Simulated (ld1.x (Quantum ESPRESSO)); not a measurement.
# An ultrasoft potential for Sr, from input to tests, part 2 of 2

Task: generate the file, and judge it by its errors in other configurations, its logarithmic derivatives, its ghosts and its cutoff.

ld1.x (Quantum ESPRESSO) 7.5; PBE, scalar-relativistic. Step numbers count through all parts.

## 3. Transferability test

Contents of Sr.test.in:

```
 &input
   title='Sr', zed=38., rel=1, dft='PBE', iswitch=2,
   config='[Kr] 4d0 4f-2 5s2 5p0'
 /
 &test
   file_pseudo='Sr.UPF', nconf=8,
   configts(1)='4s2 4p6 4d0 5s2 5p0',
   configts(2)='4s2 4p6 4d0 5s1 5p0',
   configts(3)='4s2 4p6 4d0 5s0 5p0',
   configts(4)='4s2 4p6 4d0 5s1.5 5p0',
   configts(5)='4s2 4p6 4d0.5 5s1.5 5p0',
   configts(6)='4s2 4p6 4d0 5s0 5p1',
   configts(7)='4s2 4p6 4d0 5s0 5p2',
   configts(8)='4s2 4p6 4d1 5s1 5p0'
 /
```

The run is started by

```console
$ ld1.x < Sr.test.in > Sr.test.out
```

Sr.test.out, the pseudopotential blocks:

```text
     ---------------------- Testing the pseudopotential ----------------------

     Sr
     scalar relativistic calculation

     atomic number is 38.00   valence charge is 10.00
     dft =PBE   lsd =0 sic =0 latt =0  beta=0.20 tr2=1.0E-14
     mesh =1221 r(mesh) = 100.72700 xmin = -7.00 dx = 0.01250

     n l     nl             e AE (Ry)        e PS (Ry)    De AE-PS (Ry)
     1 0     4S   1( 2.00)       -3.00610       -3.00607       -0.00003
     2 1     4P   1( 6.00)       -1.67738       -1.67736       -0.00002
     3 2     4D   1( 0.00)       -0.09418       -0.09417       -0.00001
     2 0     5S   1( 2.00)       -0.25916       -0.25915       -0.00000
     3 1     5P   1( 0.00)       -0.09440       -0.09439       -0.00000

     eps = 8.2E-16  iter =  4

     Etot =   -6358.990249 Ry,   -3179.495124 Ha,  -86518.469900 eV
     Etotps =   -62.269399 Ry,     -31.134700 Ha,    -847.218334 eV

     Ekin =      18.305390 Ry,       9.152695 Ha,     249.057522 eV
     Encl =    -127.963838 Ry,     -63.981919 Ha,   -1741.036712 eV
     Ehrt =      48.161180 Ry,      24.080590 Ha,     655.266241 eV
     Ecxc =      -8.348031 Ry,      -4.174016 Ha,    -113.580753 eV
     Epseu=       7.575900 Ry,       3.787950 Ha,     103.075367 eV

     ---------------------- End of pseudopotential test ----------------------

     ---------------------- Testing the pseudopotential ----------------------

     Sr
     scalar relativistic calculation

     atomic number is 38.00   valence charge is 10.00
     dft =PBE   lsd =0 sic =0 latt =0  beta=0.20 tr2=1.0E-14
     mesh =1221 r(mesh) = 100.72700 xmin = -7.00 dx = 0.01250

     n l     nl             e AE (Ry)        e PS (Ry)    De AE-PS (Ry)
     1 0     4S   1( 2.00)       -3.47143       -3.47417        0.00274
     2 1     4P   1( 6.00)       -2.13981       -2.14130        0.00149
     3 2     4D   1( 0.00)       -0.49904       -0.49940        0.00036
     2 0     5S   1( 1.00)       -0.61357       -0.61387        0.00030
     3 1     5P   1( 0.00)       -0.39857       -0.39839       -0.00018

     eps = 3.4E-15  iter = 10

     Etot =   -6358.557701 Ry,   -3179.278851 Ha,  -86512.584789 eV
     Etotps =   -61.836726 Ry,     -30.918363 Ha,    -841.331513 eV
     dEtot_ae =       0.432548 Ry
     dEtot_ps =       0.432673 Ry,   Delta E=      -0.000126 Ry

     Ekin =      17.479022 Ry,       8.739511 Ha,     237.814215 eV
     Encl =    -123.202272 Ry,     -61.601136 Ha,   -1676.252311 eV
     Ehrt =      43.824118 Ry,      21.912059 Ha,     596.257502 eV
     Ecxc =      -8.061720 Ry,      -4.030860 Ha,    -109.685291 eV
     Epseu=       8.124126 Ry,       4.062063 Ha,     110.534371 eV

     ---------------------- End of pseudopotential test ----------------------

     ---------------------- Testing the pseudopotential ----------------------

     Sr
     scalar relativistic calculation

     atomic number is 38.00   valence charge is 10.00
     dft =PBE   lsd =0 sic =0 latt =0  beta=0.20 tr2=1.0E-14
     mesh =1221 r(mesh) = 100.72700 xmin = -7.00 dx = 0.01250

     n l     nl             e AE (Ry)        e PS (Ry)    De AE-PS (Ry)
     1 0     4S   1( 2.00)       -4.02216       -4.03112        0.00897  !
     2 1     4P   1( 6.00)       -2.68392       -2.68900        0.00508  !
     3 2     4D   1( 0.00)       -0.97686       -0.97828        0.00141
     2 0     5S   1( 0.00)       -0.99935       -1.00089        0.00154
     3 1     5P   1( 0.00)       -0.72096       -0.72045       -0.00051

     eps = 1.3E-15  iter =  9

     Etot =   -6357.748724 Ry,   -3178.874362 Ha,  -86501.578090 eV
     Etotps =   -61.026880 Ry,     -30.513440 Ha,    -830.312998 eV
     dEtot_ae =       1.241525 Ry
     dEtot_ps =       1.242519 Ry,   Delta E=      -0.000994 Ry

     Ekin =      15.629760 Ry,       7.814880 Ha,     212.653724 eV
     Encl =    -117.463852 Ry,     -58.731926 Ha,   -1598.177122 eV
     Ehrt =      39.144913 Ry,      19.572456 Ha,     532.593670 eV
     Ecxc =      -7.764185 Ry,      -3.882093 Ha,    -105.637125 eV
     Epseu=       9.426484 Ry,       4.713242 Ha,     128.253854 eV

     ---------------------- End of pseudopotential test ----------------------

     ---------------------- Testing the pseudopotential ----------------------

     Sr
     scalar relativistic calculation

     atomic number is 38.00   valence charge is 10.00
     dft =PBE   lsd =0 sic =0 latt =0  beta=0.20 tr2=1.0E-14
     mesh =1221 r(mesh) = 100.72700 xmin = -7.00 dx = 0.01250

     n l     nl             e AE (Ry)        e PS (Ry)    De AE-PS (Ry)
     1 0     4S   1( 2.00)       -3.22695       -3.22796        0.00101
     2 1     4P   1( 6.00)       -1.89714       -1.89767        0.00053
     3 2     4D   1( 0.00)       -0.28596       -0.28608        0.00012
     2 0     5S   1( 1.50)       -0.43071       -0.43078        0.00008
     3 1     5P   1( 0.00)       -0.24050       -0.24043       -0.00008

     eps = 1.1E-15  iter = 12

     Etot =   -6358.818329 Ry,   -3179.409165 Ha,  -86516.130813 eV
     Etotps =   -62.097457 Ry,     -31.048729 Ha,    -844.878946 eV
     dEtot_ae =       0.171920 Ry
     dEtot_ps =       0.171942 Ry,   Delta E=      -0.000022 Ry

     Ekin =      17.995285 Ry,       8.997642 Ha,     244.838324 eV
     Encl =    -125.713816 Ry,     -62.856908 Ha,   -1710.423605 eV
     Ehrt =      46.052280 Ry,      23.026140 Ha,     626.573185 eV
     Ecxc =      -8.208478 Ry,      -4.104239 Ha,    -111.682035 eV
     Epseu=       7.777273 Ry,       3.888636 Ha,     105.815184 eV

     ---------------------- End of pseudopotential test ----------------------

     ---------------------- Testing the pseudopotential ----------------------

     Sr
     scalar relativistic calculation

     atomic number is 38.00   valence charge is 10.00
     dft =PBE   lsd =0 sic =0 latt =0  beta=0.20 tr2=1.0E-14
     mesh =1221 r(mesh) = 100.72700 xmin = -7.00 dx = 0.01250

     n l     nl             e AE (Ry)        e PS (Ry)    De AE-PS (Ry)
     1 0     4S   1( 2.00)       -2.96274       -2.95981       -0.00294
     2 1     4P   1( 6.00)       -1.63769       -1.63562       -0.00207
     3 2     4D   1( 0.50)       -0.07617       -0.07590       -0.00027
     2 0     5S   1( 1.50)       -0.24765       -0.24764       -0.00001
     3 1     5P   1( 0.00)       -0.09002       -0.09004        0.00003

     eps = 3.1E-15  iter = 18

     Etot =   -6358.906033 Ry,   -3179.453017 Ha,  -86517.324087 eV
     Etotps =   -62.185054 Ry,     -31.092527 Ha,    -846.070764 eV
     dEtot_ae =       0.084216 Ry
     dEtot_ps =       0.084345 Ry,   Delta E=      -0.000129 Ry

     Ekin =      17.705236 Ry,       8.852618 Ha,     240.892001 eV
     Encl =    -128.492343 Ry,     -64.246172 Ha,   -1748.227388 eV
     Ehrt =      48.545529 Ry,      24.272765 Ha,     660.495571 eV
     Ecxc =      -8.402284 Ry,      -4.201142 Ha,    -114.318894 eV
     Epseu=       8.458808 Ry,       4.229404 Ha,     115.087946 eV

     ---------------------- End of pseudopotential test ----------------------

     ---------------------- Testing the pseudopotential ----------------------

     Sr
     scalar relativistic calculation

     atomic number is 38.00   valence charge is 10.00
     dft =PBE   lsd =0 sic =0 latt =0  beta=0.20 tr2=1.0E-14
     mesh =1221 r(mesh) = 100.72700 xmin = -7.00 dx = 0.01250

     n l     nl             e AE (Ry)        e PS (Ry)    De AE-PS (Ry)
     1 0     4S   1( 2.00)       -3.56278       -3.57348        0.01070  !
     2 1     4P   1( 6.00)       -2.22840       -2.23452        0.00612  !
     3 2     4D   1( 0.00)       -0.56456       -0.56737        0.00281
     2 0     5S   1( 0.00)       -0.66104       -0.66250        0.00146
     3 1     5P   1( 1.00)       -0.44458       -0.44455       -0.00003

     eps = 1.7E-15  iter =  9

     Etot =   -6358.341830 Ry,   -3179.170915 Ha,  -86509.647715 eV
     Etotps =   -61.619872 Ry,     -30.809936 Ha,    -838.381073 eV
     dEtot_ae =       0.648419 Ry
     dEtot_ps =       0.649527 Ry,   Delta E=      -0.001108 Ry

     Ekin =      16.396431 Ry,       8.198216 Ha,     223.084812 eV
     Encl =    -122.060317 Ry,     -61.030158 Ha,   -1660.715213 eV
     Ehrt =      42.999376 Ry,      21.499688 Ha,     585.036308 eV
     Ecxc =      -7.996891 Ry,      -3.998446 Ha,    -108.803245 eV
     Epseu=       9.041529 Ry,       4.520764 Ha,     123.016265 eV

     ---------------------- End of pseudopotential test ----------------------

     ---------------------- Testing the pseudopotential ----------------------

     Sr
     scalar relativistic calculation

     atomic number is 38.00   valence charge is 10.00
     dft =PBE   lsd =0 sic =0 latt =0  beta=0.20 tr2=1.0E-14
     mesh =1221 r(mesh) = 100.72700 xmin = -7.00 dx = 0.01250

     n l     nl             e AE (Ry)        e PS (Ry)    De AE-PS (Ry)
     1 0     4S   1( 2.00)       -3.19309       -3.20420        0.01111  !
     2 1     4P   1( 6.00)       -1.86001       -1.86634        0.00633  !
     3 2     4D   1( 0.00)       -0.21958       -0.22254        0.00296
     2 0     5S   1( 0.00)       -0.34784       -0.34907        0.00123
     3 1     5P   1( 2.00)       -0.16686       -0.16688        0.00001

     eps = 6.3E-15  iter = 10

     Etot =   -6358.644305 Ry,   -3179.322153 Ha,  -86513.763094 eV
     Etotps =   -61.922371 Ry,     -30.961185 Ha,    -842.496776 eV
     dEtot_ae =       0.345944 Ry
     dEtot_ps =       0.347028 Ry,   Delta E=      -0.001084 Ry

     Ekin =      16.710832 Ry,       8.355416 Ha,     227.362451 eV
     Encl =    -125.765169 Ry,     -62.882585 Ha,   -1711.122299 eV
     Ehrt =      46.428119 Ry,      23.214060 Ha,     631.686744 eV
     Ecxc =      -8.224159 Ry,      -4.112079 Ha,    -111.895377 eV
     Epseu=       8.928006 Ry,       4.464003 Ha,     121.471705 eV

     ---------------------- End of pseudopotential test ----------------------

     ---------------------- Testing the pseudopotential ----------------------

     Sr
     scalar relativistic calculation

     atomic number is 38.00   valence charge is 10.00
     dft =PBE   lsd =0 sic =0 latt =0  beta=0.20 tr2=1.0E-14
     mesh =1221 r(mesh) = 100.72700 xmin = -7.00 dx = 0.01250

     n l     nl             e AE (Ry)        e PS (Ry)    De AE-PS (Ry)
     1 0     4S   1( 2.00)       -2.93437       -2.92922       -0.00516  !
     2 1     4P   1( 6.00)       -1.61214       -1.60855       -0.00360
     3 2     4D   1( 1.00)       -0.06696       -0.06664       -0.00032
     2 0     5S   1( 1.00)       -0.24182       -0.24194        0.00012
     3 1     5P   1( 0.00)       -0.08957       -0.08971        0.00014

     eps = 1.9E-15  iter = 16

     Etot =   -6358.819402 Ry,   -3179.409701 Ha,  -86516.145411 eV
     Etotps =   -62.098192 Ry,     -31.049096 Ha,    -844.888939 eV
     dEtot_ae =       0.170847 Ry
     dEtot_ps =       0.171207 Ry,   Delta E=      -0.000361 Ry

     Ekin =      17.182804 Ry,       8.591402 Ha,     233.783962 eV
     Encl =    -128.847208 Ry,     -64.423604 Ha,   -1753.055575 eV
     Ehrt =      48.795478 Ry,      24.397739 Ha,     663.896293 eV
     Ecxc =      -8.442385 Ry,      -4.221193 Ha,    -114.864503 eV
     Epseu=       9.213120 Ry,       4.606560 Ha,     125.350884 eV

     ---------------------- End of pseudopotential test ----------------------
```

Energies count from the reference configuration 4s2 4p6 4d0 5s2 5p0; the error is all-electron less pseudo.

| valence configuration | charge | ΔE all-electron (eV) | error AE − PS (meV) |
| --- | --- | --- | --- |
| 4s2 4p6 4d0 5s1 5p0 | +1 | 5.885 | -1.7 |
| 4s2 4p6 4d0 5s0 5p0 | +2 | 16.892 | -14 |
| 4s2 4p6 4d0 5s1.5 5p0 | +0.5 | 2.339 | -0.3 |
| 4s2 4p6 4d0.5 5s1.5 5p0 | 0 | 1.146 | -1.8 |
| 4s2 4p6 4d0 5s0 5p1 | +1 | 8.822 | -15 |
| 4s2 4p6 4d0 5s0 5p2 | 0 | 4.707 | -15 |
| 4s2 4p6 4d1 5s1 5p0 | 0 | 2.324 | -4.9 |

## 4. Scattering by logarithmic derivatives

Taken from the files of the generation run. The phase is arctan(r·u′/u) with u = r·R, unwrapped, with energies in Ry. A pole is an energy at which the radial function vanishes at the test radius. The pseudo phase is shifted by a multiple of π to meet the all-electron one at the reference energy. Levels narrower than the energy grid can be missing from the poles. Left out: p, where the overlap operator is not positive , so their phases aren't trusted. The last column is the largest difference on the grid between −1 and +1 Ry.

```tsv
channel	radius (bohr)	reference (Ry)	poles AE	poles PS	window around the reference with phases within 0.05 rad (Ry)	largest difference near zero (rad)
s	3.14	-0.26	-2.97, 1.97	-2.97, 1.97	below 4.9	0.000
d	3.14	-0.09	0.51, 4.75	0.51, 4.35	below 2.1	0.000
f	3.14	-0.15	2.51	2.68	below 1.2	0.018
```

Phases (rad) along the scan:

| E (Ry) | f AE | f PS | d AE | d PS |
| --- | --- | --- | --- | --- |
| -5.00 | 1.437 | 1.437 | 1.427 | 1.427 |
| -4.48 | 1.430 | 1.430 | 1.419 | 1.419 |
| -3.96 | 1.422 | 1.422 | 1.409 | 1.409 |
| -3.44 | 1.413 | 1.413 | 1.396 | 1.396 |
| -2.92 | 1.403 | 1.403 | 1.381 | 1.381 |
| -2.40 | 1.389 | 1.389 | 1.359 | 1.359 |
| -1.88 | 1.372 | 1.372 | 1.329 | 1.329 |
| -1.36 | 1.349 | 1.349 | 1.278 | 1.278 |
| -0.84 | 1.316 | 1.316 | 1.168 | 1.168 |
| -0.32 | 1.263 | 1.263 | 0.657 | 0.657 |
| 0.20 | 1.165 | 1.165 | -1.337 | -1.337 |
| 0.72 | 0.902 | 0.905 | -1.652 | -1.652 |
| 1.24 | -0.281 | -0.224 | -1.809 | -1.810 |
| 1.76 | -1.274 | -1.238 | -2.066 | -2.071 |
| 2.28 | -1.512 | -1.481 | -3.103 | -3.180 |
| 2.80 | -1.634 | -1.593 | -4.256 | -4.298 |
| 3.32 | -1.756 | -1.681 | -4.515 | -4.543 |
| 3.84 | -2.017 | -1.794 | -4.618 | -4.646 |
| 4.36 | -3.478 | -2.063 | -4.679 | -4.713 |
| 4.88 | -4.395 | -3.429 | -4.723 | -4.775 |

## 5. Cutoff and ghost test in a Bessel basis

A separate test, outside the generator: the pseudo-atom's Hamiltonian at the reference potential is diagonalised in spherical Bessel functions j_l(qr) that vanish at 20 bohr, with q² up to the cutoff.

No cutoffs are read. The overlap operator is not positive in p (lowest eigenvalue -0.060), so the test is not defined there. The ghost test is not conclusive.

## 6. Summary of results

The summary covers parts 1 to 2.

| quantity | value |
| --- | --- |
| cutoffs | not determined |
| bound ghosts | not determined |
| largest test error (AE − PS) | -15 meV, for 4s2 4p6 4d0 5s0 5p1 |
| largest phase difference near zero energy, channels read | 0.018 rad |
| lowest eigenvalue of the overlap (Bessel basis) | -0.060 (p) |
| density cutoff estimated by the generator | 112 Ry |

The overlap operator is not positive definite in p, so a plane-wave run would break down once the basis is large enough. The worst unpolarised test, 4s2 4p6 4d0 5s0 5p1, is off by 15 meV on 8.8 eV; by total energies transferability rates as good. No cutoffs are read. Ghosts could not be judged. Near zero energy the phases of the channels with partial waves that could be evaluated agree within 0.018 rad. These are tests on the free atom; a crystal test is still owed.

The run behind this took 3.5 s of wall time on one thread of Intel Xeon Platinum 8375C. The machine was shared with other jobs.
